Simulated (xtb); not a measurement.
**AlGeH4ClO (SMILES [OH][Al]([Cl])[GeH3]), step by step**

We compute a structure relaxation (singlet AlGeH4ClO, GFN1-xTB), then a geometry optimisation (singlet CH2OS2, GFN1-xTB), then a structure relaxation (singlet CH6AlClGeO2S2, GFN1-xTB) of AlClGeH4O and its partners. 

Program for the calculation: xtb 6.7.1 later snapshot.

**1. Starting point**

The species is AlGeH4ClO (8 atoms), meant as a singlet with charge 0. As SMILES, `[OH][Al]([Cl])[GeH3]`. The shape comes from GFN2-xTB, which is rough for such elements, and wasn't checked as a minimum. This is one conformer, not always the lowest. The run starts from this shape.

Bond lengths: O1–Al2 1.643 Å, Al2–Cl3 2.030 Å, Al2–Ge4 2.409 Å, O1–H5 0.947 Å, Ge4–H6 1.506 Å, Ge4–H7 1.507 Å, Ge4–H8 1.504 Å. Angles: O1–Al2–Cl3 123.1°, O1–Al2–Ge4 113.9°, Cl3–Al2–Ge4 122.9°, Al2–O1–H5 178.8°, Al2–Ge4–H6 115.0°, Al2–Ge4–H7 115.2°, Al2–Ge4–H8 118.1°, H6–Ge4–H7 101.4°, H6–Ge4–H8 102.6°, H7–Ge4–H8 102.3°.

**2. A geometry optimisation at GFN1-xTB (run 1)**

Input file .CHRG:

```
0
```

Input file .UHF:

```
0
```

Input file geom.xyz:

```xyz
8
AlClGeH4O
O      1.54262     1.46514    -0.28039
Al     0.98034     0.16082     0.54585
Cl     1.99548    -0.70583     2.07571
Ge    -1.16018    -0.63415    -0.22203
H      1.88476     2.21182    -0.75151
H     -2.25029     0.40471    -0.25472
H     -1.18520    -1.13724    -1.64235
H     -1.80754    -1.76527     0.52944
```

On the command line:

```bash
$ xtb geom.xyz -o tight --gfn 1 | tee geom.out
```

Output:

```text
* xtb version 6.7.1
[...]
          :  # basis functions                  42          :
[...]
          :  # electrons                        24          :
[...]
          :  Hamiltonian                  GFN1-xTB          :
[...]
          :  net charge                          0          :
          :  unpaired electrons                  0          :
[...]
   *** convergence criteria satisfied after 11 iterations ***
[...]
   *** GEOMETRY OPTIMIZATION CONVERGED AFTER 17 ITERATIONS ***
[...]
   *** convergence criteria satisfied after 3 iterations ***
[...]
         ::                     SUMMARY                     ::
         :::::::::::::::::::::::::::::::::::::::::::::::::::::
         :: total energy             -14.208649098742 Eh    ::
         :: gradient norm              0.000118673506 Eh/a0 ::
         :: HOMO-LUMO gap              4.312320551032 eV    ::
         ::.................................................::
         :: SCC energy               -14.273323851009 Eh    ::
         :: -> electrostatic           0.071357362393 Eh    ::
         :: repulsion energy           0.067149763327 Eh    ::
         :: dispersion energy         -0.002475011060 Eh    ::
         :: halogen bond corr.         0.000000000000 Eh    ::
         :: add. restraining           0.000000000000 Eh    ::
         :: total charge               0.000000000000 e     ::
         :::::::::::::::::::::::::::::::::::::::::::::::::::::
[...]
        12        2.0000           -0.4368010             -11.8860 (HOMO)
        13                         -0.2783261              -7.5736 (LUMO)
[...]
     #   Z sym  total        # sym  WBO       # sym  WBO       # sym  WBO
 ---------------------------------------------------------------------------
     1   8      2.128 --     2      1.192     5      0.844
     2  13      3.462 --     3      1.196     1      1.192     4      0.870
     3  17      1.391 --     2      1.196     4      0.137
     4  32      3.702 --     8      0.880     6      0.874     7      0.874
                             2      0.870     3      0.137
     5   1      0.867 --     1      0.844
     6   1      0.994 --     4      0.874
     7   1      0.994 --     4      0.874
     8   1      0.992 --     4      0.880
 ---------------------------------------------------------------------------
[...]
          | TOTAL ENERGY              -14.208649098742 Eh   |
          | GRADIENT NORM               0.000118673506 Eh/α |
          | HOMO-LUMO GAP               4.312320551032 eV   |
           -------------------------------------------------
[...]
```

Standard error:

```text
normal termination of xtb
```

It also wrote xtbopt.xyz:

```text
8
 energy: -14.208649098742 gnorm: 0.000118673506 xtb: 6.7.1
O            1.45908281819897        1.46603326553993       -0.35703333053486
Al           0.88743204555515        0.13288036574357        0.51528025928453
Cl           2.08308487738333       -0.62228266774642        2.07615965871560
Ge          -1.21205667499697       -0.64660007869072       -0.24294211646003
H            2.03096874251277        2.17912961862352       -0.63338042164532
H           -2.27943735579735        0.41872627731681       -0.23585611071533
H           -1.17644375162371       -1.13531830611884       -1.66946353171753
H           -1.79264070123231       -1.79256847466834        0.54723559307322
```

Run time: 0.12 s. Hardware: 1 thread of Arm Neoverse V2, shared host.

Steps, from the record of the run:

```
step  energy from the first frame kept (eV)
   0                                 0.0000
   1                                -0.0753
   2                                -0.0845
   3                                -0.0945
   4                                -0.0967
   5                                -0.0985
   6                                -0.1003
   7                                -0.1031
   8                                -0.1062
   9                                -0.1086
  10                                -0.1104
  11                                -0.1106
  12                                -0.1108
  13                                -0.1109
  14                                -0.1110
  15                                -0.1110
  16                                -0.1110
```

After the run. Bond lengths: O1–Al2 1.693 Å, Al2–Cl3 2.106 Å, Al2–Ge4 2.364 Å, O1–H5 0.955 Å, Ge4–H6 1.508 Å, Ge4–H7 1.508 Å, Ge4–H8 1.508 Å. Angles: O1–Al2–Cl3 118.2°, O1–Al2–Ge4 113.2°, Cl3–Al2–Ge4 128.6°, Al2–O1–H5 160.0°, Al2–Ge4–H6 113.2°, Al2–Ge4–H7 112.9°, Al2–Ge4–H8 115.1°, H6–Ge4–H7 104.5°, H6–Ge4–H8 105.2°, H7–Ge4–H8 105.0°.

**3. CH2OS2: a geometry optimisation at GFN1-xTB (run 2)**

Input file geom.xyz:

```xyz
6

O      0.737080     0.425460    -0.593210
C      0.057410    -0.301650     0.293140
S      0.725250    -1.414610     1.268250
S     -1.650450     0.083340     0.280890
H      1.680450     0.198910    -0.572930
H     -1.549740     1.008550    -0.676140
```

On the command line:

```bash
$ xtb geom.xyz --gfn1 --chrg 0 --opt tight > geom.out 2> xtb.err
```

Output:

```text
* xtb version 6.7.1
[...]
[WARNING] Please study the warnings concerning your input carefully
-1- prog_main_parseArguments: The use of '--gfn1' is discouraged, please use '--gfn 1' next time
########################################################################
[...]
          :  # basis functions                  32          :
[...]
          :  # electrons                        24          :
[...]
          :  Hamiltonian                  GFN1-xTB          :
[...]
          :  net charge                          0          :
          :  unpaired electrons                  0          :
[...]
   *** convergence criteria satisfied after 10 iterations ***
[...]
   *** GEOMETRY OPTIMIZATION CONVERGED AFTER 7 ITERATIONS ***
[...]
   *** convergence criteria satisfied after 3 iterations ***
[...]
         ::                     SUMMARY                     ::
         :::::::::::::::::::::::::::::::::::::::::::::::::::::
         :: total energy             -15.257010806736 Eh    ::
         :: gradient norm              0.000068431877 Eh/a0 ::
         :: HOMO-LUMO gap              2.865306881661 eV    ::
         ::.................................................::
         :: SCC energy               -15.336452935392 Eh    ::
         :: -> electrostatic           0.049509928440 Eh    ::
         :: repulsion energy           0.081550851182 Eh    ::
         :: dispersion energy         -0.002108722526 Eh    ::
         :: halogen bond corr.         0.000000000000 Eh    ::
         :: add. restraining           0.000000000000 Eh    ::
         :: total charge              -0.000000000000 e     ::
         :::::::::::::::::::::::::::::::::::::::::::::::::::::
[...]
        12        2.0000           -0.3890278             -10.5860 (HOMO)
        13                         -0.2837297              -7.7207 (LUMO)
[...]
     #   Z sym  total        # sym  WBO       # sym  WBO       # sym  WBO
 ---------------------------------------------------------------------------
     1   8      2.089 --     2      1.087     5      0.841     3      0.120
     2   6      3.885 --     3      1.682     4      1.115     1      1.087
     3  16      2.008 --     2      1.682     4      0.148     1      0.120
     4  16      2.273 --     2      1.115     6      0.962     3      0.148
     5   1      0.906 --     1      0.841
     6   1      0.987 --     4      0.962
 ---------------------------------------------------------------------------
[...]
          | TOTAL ENERGY              -15.257010806736 Eh   |
          | GRADIENT NORM               0.000068431877 Eh/α |
          | HOMO-LUMO GAP               2.865306881661 eV   |
           -------------------------------------------------
[...]
```

Standard error:

```text
normal termination of xtb
```

Wall time 0.042 s (1 thread of Arm Neoverse V2, shared host).

Steps, from the record of the run:

| step | energy from the first frame kept (eV) |
| --- | --- |
| 0 | 0.0000 |
| 1 | -0.0066 |
| 2 | -0.0090 |
| 3 | -0.0091 |
| 4 | -0.0095 |
| 5 | -0.0096 |
| 6 | -0.0096 |

After the run. Bond lengths: O1–C2 1.347 Å, C2–S3 1.620 Å, C2–S4 1.738 Å, O1–H5 0.972 Å, S4–H6 1.327 Å. Angles: O1–C2–S3 122.9°, O1–C2–S4 112.3°, S3–C2–S4 124.8°, C2–O1–H5 109.2°, C2–S4–H6 96.3°.

**4. CH6AlClGeO2S2: a structure relaxation at GFN1-xTB (run 3)**

Input file struc.xyz:

```xyz
14

O      1.54262000     1.46514000    -0.28039000
Al     0.98034000     0.16082000     0.54585000
Cl     1.99548000    -0.70583000     2.07571000
Ge    -1.16018000    -0.63415000    -0.22203000
H      1.88476000     2.21182000    -0.75151000
H     -2.25029000     0.40471000    -0.25472000
H     -1.18520000    -1.13724000    -1.64235000
H     -1.80754000    -1.76527000     0.52944000
O     -0.56863000    -5.24712000     2.98082000
C      0.71857000    -4.91122000     2.89990000
S      1.38567000    -3.65009000     3.67454000
S      1.61090000    -5.99311000     1.85185000
H     -1.04722000    -4.63741000     3.56467000
H      0.55604000    -6.75468000     1.55295000
```

On the command line:

```bash
$ xtb struc.xyz --gfn1 -o tight --parallel 1 > run.log
```

Output (excerpt; [...] marks lines left out):

```text
* xtb version 6.7.1
[...]
[WARNING] Please study the warnings concerning your input carefully
-1- prog_main_parseArguments: The use of '--gfn1' is discouraged, please use '--gfn 1' next time
########################################################################
[...]
          :  # basis functions                  74          :
[...]
          :  # electrons                        48          :
[...]
          :  Hamiltonian                  GFN1-xTB          :
[...]
          :  net charge                          0          :
          :  unpaired electrons                  0          :
[...]
   *** convergence criteria satisfied after 12 iterations ***
[...]
   *** GEOMETRY OPTIMIZATION CONVERGED AFTER 103 ITERATIONS ***
[...]
   *** convergence criteria satisfied after 3 iterations ***
[...]
         ::                     SUMMARY                     ::
         :::::::::::::::::::::::::::::::::::::::::::::::::::::
         :: total energy             -29.528019700929 Eh    ::
         :: gradient norm              0.000110108807 Eh/a0 ::
         :: HOMO-LUMO gap              1.575316467886 eV    ::
         ::.................................................::
         :: SCC energy               -29.668983348025 Eh    ::
         :: -> electrostatic           0.129363660817 Eh    ::
         :: repulsion energy           0.149496476669 Eh    ::
         :: dispersion energy         -0.008532829573 Eh    ::
         :: halogen bond corr.         0.000000000000 Eh    ::
         :: add. restraining           0.000000000000 Eh    ::
         :: total charge              -0.000000000000 e     ::
         :::::::::::::::::::::::::::::::::::::::::::::::::::::
[...]
        24        2.0000           -0.4079472             -11.1008 (HOMO)
        25                         -0.3500554              -9.5255 (LUMO)
[...]
          | TOTAL ENERGY              -29.528019700929 Eh   |
          | GRADIENT NORM               0.000110108807 Eh/α |
          | HOMO-LUMO GAP               1.575316467886 eV   |
           -------------------------------------------------
[...]
```

Standard error:

```text
normal termination of xtb
```

It also wrote xtbopt.xyz:

```text
14
 energy: -29.528019700929 gnorm: 0.000110108807 xtb: 6.7.1
O            2.14396641625703       -0.89838560214914        0.41755791212321
Al           0.79619053740115       -0.74500307613861        1.46274672171727
Cl           0.88553807679533        0.92489855898527        2.77524832805699
Ge          -1.29692106586003       -1.12963229868503        0.38722534463210
H            2.96722590952918       -0.49859340505711        0.14685401113772
H           -1.32318140073423       -1.47424203443402       -1.08226231482689
H           -2.14851987974348       -2.24599298931094        0.94834008968167
H           -2.29116364834378        0.01058249827146        0.42658087266902
O            0.17340171428717       -4.99796127281556        2.42701680575068
C            0.58430569976858       -3.82979122025062        1.96501185148548
S            0.87941278969446       -2.56396100478602        2.96879828977729
S            0.77823265675487       -3.75797049921980        0.27014943789268
H            0.07148936235340       -4.97797593727498        3.39474954994646
H            0.43534283183547       -5.00960171711425        0.01671309996032
```

Run time: 1.8 s. Hardware: 1 thread of Arm Neoverse V2, shared host.

Step by step:

| step | energy from the first frame kept (eV) |
| --- | --- |
| 0 | 0.0000 |
| 5 | -0.1959 |
| 10 | -0.6124 |
| 15 | -0.7992 |
| 20 | -0.9845 |
| 25 | -1.1811 |
| 30 | -1.2969 |
| 35 | -1.4132 |
| 40 | -1.5292 |
| 45 | -1.5777 |
| 50 | -1.6210 |
| 55 | -1.6358 |
| 60 | -1.6434 |
| 65 | -1.6461 |
| 70 | -1.6477 |
| 75 | -1.6504 |
| 80 | -1.6520 |
| 85 | -1.6671 |
| 90 | -1.6888 |
| 95 | -1.6994 |
| 100 | -1.6999 |
| 102 | -1.7000 |

After the run. Bond lengths: O1–Al2 1.712 Å, Al2–Cl3 2.126 Å, Al2–Ge4 2.384 Å, O9–C10 1.322 Å, Al2–S11 2.363 Å, C10–S11 1.642 Å, C10–S12 1.707 Å, O1–H5 0.954 Å, Ge4–H6 1.510 Å, Ge4–H7 1.512 Å, Ge4–H8 1.513 Å, O9–H13 0.973 Å, S12–H14 1.322 Å. Some angles: O1–Al2–Cl3 114.5°, O1–Al2–Ge4 113.6°, O1–Al2–S11 107.0°, Cl3–Al2–Ge4 116.2°, Cl3–Al2–S11 102.1°, Ge4–Al2–S11 101.2°, O9–C10–S11 121.6°, O9–C10–S12 114.8°, S11–C10–S12 123.6°, Al2–S11–C10 101.4°.

**5. Summary of results**

| quantity | value |
| --- | --- |
| run 1, GFN1-xTB: total energy at the end | -14.20865 Eh |
| run 1, GFN1-xTB: dipole moment | 2.10 D |
| run 1, GFN1-xTB: HOMO energy | -11.89 eV |
| run 1, GFN1-xTB: LUMO energy | -7.57 eV |
| run 1, GFN1-xTB: HOMO–LUMO gap | 4.31 eV |
| run 1, GFN1-xTB: dispersion energy | -6.50 kJ/mol |
| CH2OS2: total energy at the end | -15.25701 Eh |
| CH2OS2: dipole moment | 2.35 D |
| CH2OS2: HOMO energy | -10.59 eV |
| CH2OS2: LUMO energy | -7.72 eV |
| CH2OS2: HOMO–LUMO gap | 2.87 eV |
| CH2OS2: dispersion energy | -5.54 kJ/mol |
| CH6AlClGeO2S2: total energy at the end | -29.52802 Eh |
| CH6AlClGeO2S2: dipole moment | 9.41 D |
| CH6AlClGeO2S2: HOMO energy | -11.10 eV |
| CH6AlClGeO2S2: LUMO energy | -9.53 eV |
| CH6AlClGeO2S2: HOMO–LUMO gap | 1.58 eV |
| CH6AlClGeO2S2: dispersion energy | -22.40 kJ/mol |

**Reading.** The optimisation (run 1, GFN1-xTB) took 17 steps and changed the energy by -0.111 eV. Mulliken charges (run 1, GFN1-xTB) run from -0.61 on O1 to +0.43 on Al2. The optimisation (CH2OS2) took 7 steps and changed the energy by -0.010 eV. The optimisation (CH6AlClGeO2S2) took 103 steps and changed the energy by -1.700 eV. Bonds broke or formed on the way.
